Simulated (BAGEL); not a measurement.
# HF/def2-SVP (density fitting with cc-pvqz-jkfit) run of SiH2Br2 (dibromosilane)

What is the vertical ionisation energy of SiH2Br2 (dibromosilane) at HF/def2-SVP (density fitting with cc-pvqz-jkfit)? 

The results are computed with BAGEL 1.2.2.

4 further runs of the same task are left out: 4 set aside as unsound or not needed. Runs told in other sessions of the task aren't counted.

### Step 1. The structure to begin with

The species is SiH2Br2 (5 atoms), meant as a singlet with charge 0. As SMILES, `Br[SiH2]Br`. Geometry: relaxed at PBE0-D4/def2-TZVP.

Bond lengths: Br1–Si2 2.207 Å, Si2–Br3 2.207 Å, Si2–H4 1.476 Å, Si2–H5 1.476 Å. Angles: Br1–Si2–Br3 110.8°, Br1–Si2–H4 108.4°, Br1–Si2–H5 108.4°, Br3–Si2–H4 108.4°, Br3–Si2–H5 108.4°, H4–Si2–H5 112.5°.

### Step 2. The energy at HF/def2-SVP (density fitting with cc-pvqz-jkfit)

The input, input.json:

```json
{ "bagel": [

{
  "title": "molecule",
  "basis": "svp",
  "df_basis": "cc-pvqz-jkfit",
  "angstrom": "true",
  "geometry": [
    { "atom": "Br", "xyz": [      -1.672690,      -1.239290,       0.362310 ] },
    { "atom": "Si", "xyz": [       0.158230,      -0.046290,       0.054680 ] },
    { "atom": "Br", "xyz": [      -0.295570,       1.814160,      -1.042010 ] },
    { "atom": "H", "xyz": [       1.103430,      -0.843230,      -0.751710 ] },
    { "atom": "H", "xyz": [       0.706590,       0.314640,       1.376730 ] }
  ]
},

{
  "title": "hf"
},

{
  "title": "print",
  "file": "orbitals.molden",
  "orbitals": "true"
}

]}
```

Launch:

```bash
$ BAGEL_NUM_THREADS=1 BAGEL input.json > input.out
```

Log:

```text
* using 1 threads per process

  ===============================================================
  ===============================================================

  *** Geometry ***

  { "atom" : "Br", "xyz" : [     -3.160926,     -2.341919,      0.684667 ] },
  { "atom" : "Si", "xyz" : [      0.299011,     -0.087475,      0.103330 ] },
  { "atom" : "Br", "xyz" : [     -0.558546,      3.428266,     -1.969114 ] },
  { "atom" : "H", "xyz" : [      2.085180,     -1.593474,     -1.420526 ] },
  { "atom" : "H", "xyz" : [      1.335262,      0.594583,      2.601643 ] },

  Number of auxiliary basis functions:      686

  Since a DF basis is specified, we compute 2- and 3-index integrals:
    o Being stored without compression. Storage requirement is 0.046 GB

  Number of basis functions:       92
  Number of electrons      :       86

    * METHOD: MOLECULE                             0.53

  *** RHF ***

  === Nuclear Repulsion ===
   448.2792628212

      * DIIS with orbital gradients will be used.

  === RHF iteration (svp) ===
      0      -5434.24809288          0.00749054           0.23
      1      -5434.28930856          0.00358383           0.22
      2      -5434.29905908          0.00071138           0.21
      3      -5434.29958026          0.00012037           0.21
      4      -5434.29959379          0.00002988           0.21
      5      -5434.29959520          0.00000954           0.21
      6      -5434.29959537          0.00000250           0.21
      7      -5434.29959538          0.00000060           0.21
      8      -5434.29959538          0.00000011           0.22
      9      -5434.29959538          0.00000003           0.22
     10      -5434.29959538          0.00000001           0.21
    * SCF iteration converged.

    * Permanent dipole moment:
           (   -0.523071,     0.152976,    -0.180738) a.u.

    * METHOD: HF                                   2.70

    * METHOD: PRINT                                0.02

  ===============================================================
```

Wall time 3.6 s (1 thread of Arm Neoverse V1, shared host); peak memory 0.2 GiB.

### Step 3. The doublet cation, same level

The input, calc.json:

```json
{ "bagel" : [

{
  "title" : "molecule",
  "basis" : "svp",
  "df_basis" : "cc-pvqz-jkfit",
  "angstrom" : true,
  "geometry" : [
    { "atom" : "Br", "xyz" : [   -1.672690,   -1.239290,    0.362310 ] },
    { "atom" : "Si", "xyz" : [    0.158230,   -0.046290,    0.054680 ] },
    { "atom" : "Br", "xyz" : [   -0.295570,    1.814160,   -1.042010 ] },
    { "atom" : "H", "xyz" : [    1.103430,   -0.843230,   -0.751710 ] },
    { "atom" : "H", "xyz" : [    0.706590,    0.314640,    1.376730 ] }
  ]
},
{
  "title" : "uhf",
  "charge" : 1,
  "nopen" : 1
},
{
  "title" : "print",
  "file" : "orbitals.molden",
  "orbitals" : true
}

]}
```

Launch:

```bash
$ BAGEL_NUM_THREADS=1 BAGEL calc.json > calc.out
```

Log:

```text
* using 1 threads per process

  ===============================================================
  ===============================================================

  *** Geometry ***

  { "atom" : "Br", "xyz" : [     -3.160926,     -2.341919,      0.684667 ] },
  { "atom" : "Si", "xyz" : [      0.299011,     -0.087475,      0.103330 ] },
  { "atom" : "Br", "xyz" : [     -0.558546,      3.428266,     -1.969114 ] },
  { "atom" : "H", "xyz" : [      2.085180,     -1.593474,     -1.420526 ] },
  { "atom" : "H", "xyz" : [      1.335262,      0.594583,      2.601643 ] },

  Number of auxiliary basis functions:      686

  Since a DF basis is specified, we compute 2- and 3-index integrals:
    o Being stored without compression. Storage requirement is 0.046 GB

  Number of basis functions:       92
  Number of electrons      :       86

    * METHOD: MOLECULE                             0.53

  *** Open-shell HF ***

  === Nuclear Repulsion ===
   448.2792628212

      * DIIS with orbital gradients will be used.

  === UHF iteration (svp) ===
      0      -5433.79170337          0.01888106           0.45
      1      -5433.86614172          0.01000882           0.46
      2      -5433.88438206          0.00577248           0.44
      3      -5433.89140909          0.00091284           0.45
      4      -5433.89246241          0.00055918           0.45
      5      -5433.89298823          0.00031571           0.44
      6      -5433.89334962          0.00007272           0.42
      7      -5433.89338934          0.00003634           0.44
      8      -5433.89340924          0.00002275           0.46
      9      -5433.89341515          0.00002508           0.46
     10      -5433.89341259          0.00001662           0.45
     11      -5433.89341470          0.00000813           0.45
     12      -5433.89341612          0.00000326           0.46
     13      -5433.89341626          0.00000100           0.45
     14      -5433.89341626          0.00000051           0.46
     15      -5433.89341626          0.00000035           0.46
     16      -5433.89341626          0.00000029           0.47
     17      -5433.89341626          0.00000031           0.46
     18      -5433.89341626          0.00000031           0.47
     19      -5433.89341626          0.00000032           0.44
     20      -5433.89341626          0.00000029           0.46
     21      -5433.89341626          0.00000027           0.47
     22      -5433.89341626          0.00000022           0.48
     23      -5433.89341626          0.00000024           0.53
     24      -5433.89341626          0.00000025           0.47
     25      -5433.89341626          0.00000019           0.46
     26      -5433.89341626          0.00000004           0.45
     27      -5433.89341626          0.00000001           0.46
     28      -5433.89341626          0.00000000           0.46
    * SCF iteration converged.

    * S^2 (UHF) is 0.7682

    * Permanent dipole moment:
           (   -0.905237,     0.264826,    -0.312842) a.u.

    * METHOD: UHF                                 13.59

    * METHOD: PRINT                                0.02

  ===============================================================
```

It took 14 s on 1 thread of Arm Neoverse V1, shared host; peak memory 0.2 GiB.

### Step 4. Outcome

Level: HF/def2-SVP (density fitting with cc-pvqz-jkfit).

| quantity | value |
| --- | --- |
| singlet SiH2Br2: total energy | -5434.29960 Eh |
| singlet SiH2Br2: dipole moment | 1.46 D |
| singlet SiH2Br2: HOMO energy | -11.46 eV |
| singlet SiH2Br2: LUMO energy | 3.40 eV |
| singlet SiH2Br2: HOMO–LUMO gap | 14.87 eV |
| doublet cation: total energy | -5433.89342 Eh |
| doublet cation: ⟨S²⟩ | 0.768 |
| vertical ionisation energy (to the doublet cation) | 11.053 eV |

The vertical ionisation energy comes to 11.05 eV (255 kcal/mol). −ε(HOMO) before ionisation, 11.46 eV, is 0.41 eV above this ionisation energy.
